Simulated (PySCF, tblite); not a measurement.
# C₄H₁₄GaN: geometry, infrared bands and NMR shifts

Aim: predict the infrared bands and NMR shifts of C₄H₁₄GaN (`C[C](C)(C)[GaH2-][NH3+]`).

The runs use tblite 0.8.0 and PySCF 2.14.0, with density-fitted response routines of our own; the level of theory stands in each step. All values are computed, except where a source is named. Atoms count from 0, in the outputs and in this text.

## 1. The molecule as given

20 atoms, charge 0, multiplicity 1; geometry from: force field or distance geometry start.

Bonds of the start (Å): C0–C1 1.53, C1–C2 1.53, C1–C3 1.54, C1–Ga4 2.04, Ga4–N5 1.91, C0–H6 1.10, C0–H7 1.11, C0–H8 1.11, C2–H9 1.11, C2–H10 1.11, C2–H11 1.12, C3–H12 1.10, C3–H13 1.12, C3–H14 1.11, Ga4–H15 1.61, Ga4–H16 1.61, N5–H17 1.05, N5–H18 1.04, N5–H19 1.04.

## 2. Geometry optimisation with GFN2-xTB

The job: settings as JSON, then the geometry in Å.

```
{"job": {"kind": "relax", "xc": "GFN2-xTB", "basis": "xTB"}, "charge": 0, "multiplicity": 1}
C     -0.438600     0.039000    -1.589500
C     -0.638900    -0.111000    -0.082500
C     -1.633500    -1.238900     0.223500
C     -1.121700     1.213000     0.531300
Ga     1.141600    -0.613700     0.770700
N      2.497500     0.593700     0.169400
H     -0.067400    -0.899800    -2.037800
H      0.287800     0.855400    -1.806200
H     -1.407500     0.294800    -2.074900
H     -1.775500    -1.368000     1.320600
H     -1.294100    -2.200100    -0.210500
H     -2.636800    -0.997800    -0.221300
H     -0.397400     2.021600     0.351100
H     -1.236300     1.103200     1.637300
H     -2.104300     1.507500     0.107700
H      1.531000    -2.110200     0.339600
H      1.017900    -0.530200     2.369300
H      3.356900     0.471800     0.759000
H      2.742700     0.399100    -0.818700
H      2.171400     1.581300     0.258800
```

Launch:

```
OMP_NUM_THREADS=1 python probes_run.py task.json out
```

One launch serves the whole session: the jobs run in the order shown.

**Question.** This job is followed by: GFN2-xTB harmonic vibrations, gas phase; GIAO PBE0/pcSseg-1 NMR shielding, non-relativistic, gas phase. What will the session give for the following? strongest single infrared mode (GFN2-xTB); zero-point energy (GFN2-xTB); ¹³C shifts against TMS (PBE0/pcSseg-1, means over atoms taken as alike); ¹H shifts against TMS (PBE0/pcSseg-1, means over atoms taken as alike); ¹⁵N shifts against NH3 (PBE0/pcSseg-1); shieldings of Ga (PBE0/pcSseg-1).

The runs gave:

| quantity | value |
| --- | --- |
| strongest single infrared mode (GFN2-xTB) | 1662 cm⁻¹, 754 km/mol |
| zero-point energy (GFN2-xTB) | 103.8 kcal/mol |
| ¹³C shifts against TMS (PBE0/pcSseg-1, means over atoms taken as alike) | 32.2, 24.9 ppm |
| ¹H shifts against TMS (PBE0/pcSseg-1, means over atoms taken as alike) | 4.47, 1.89, 1.20 ppm |
| ¹⁵N shifts against NH3 (PBE0/pcSseg-1) | 24.0 ppm |
| shieldings of Ga (PBE0/pcSseg-1) | Ga4 1464.4 ppm |

What this shows: Over 68 steps the energy fell by 0.495 eV; of the close pairs, Ga4–N5 changed most, 1.913 to 2.187 Å. All 54 modes are real, so the xTB geometry is a minimum. The strongest single mode, at 1662 cm⁻¹, moves mainly H16 and H15. GFN2-xTB is a fitted tight-binding method: band positions and strengths are rough. Its intensities can rank the bands wrongly. At PBE0/pcSseg-1: Shielding is most anisotropic at Ga4 (span 121 ppm, paramagnetic term -1175 ppm). Spin-orbit coupling is left out, which matters for shieldings and couplings at and beside the heavy atoms.

Wall time with 20 atoms in the input: PBE0/pcSseg-1 NMR shielding in PySCF, 34 s, on one thread of Arm Neoverse V1. The hosts were shared with other jobs, which can slow a run.
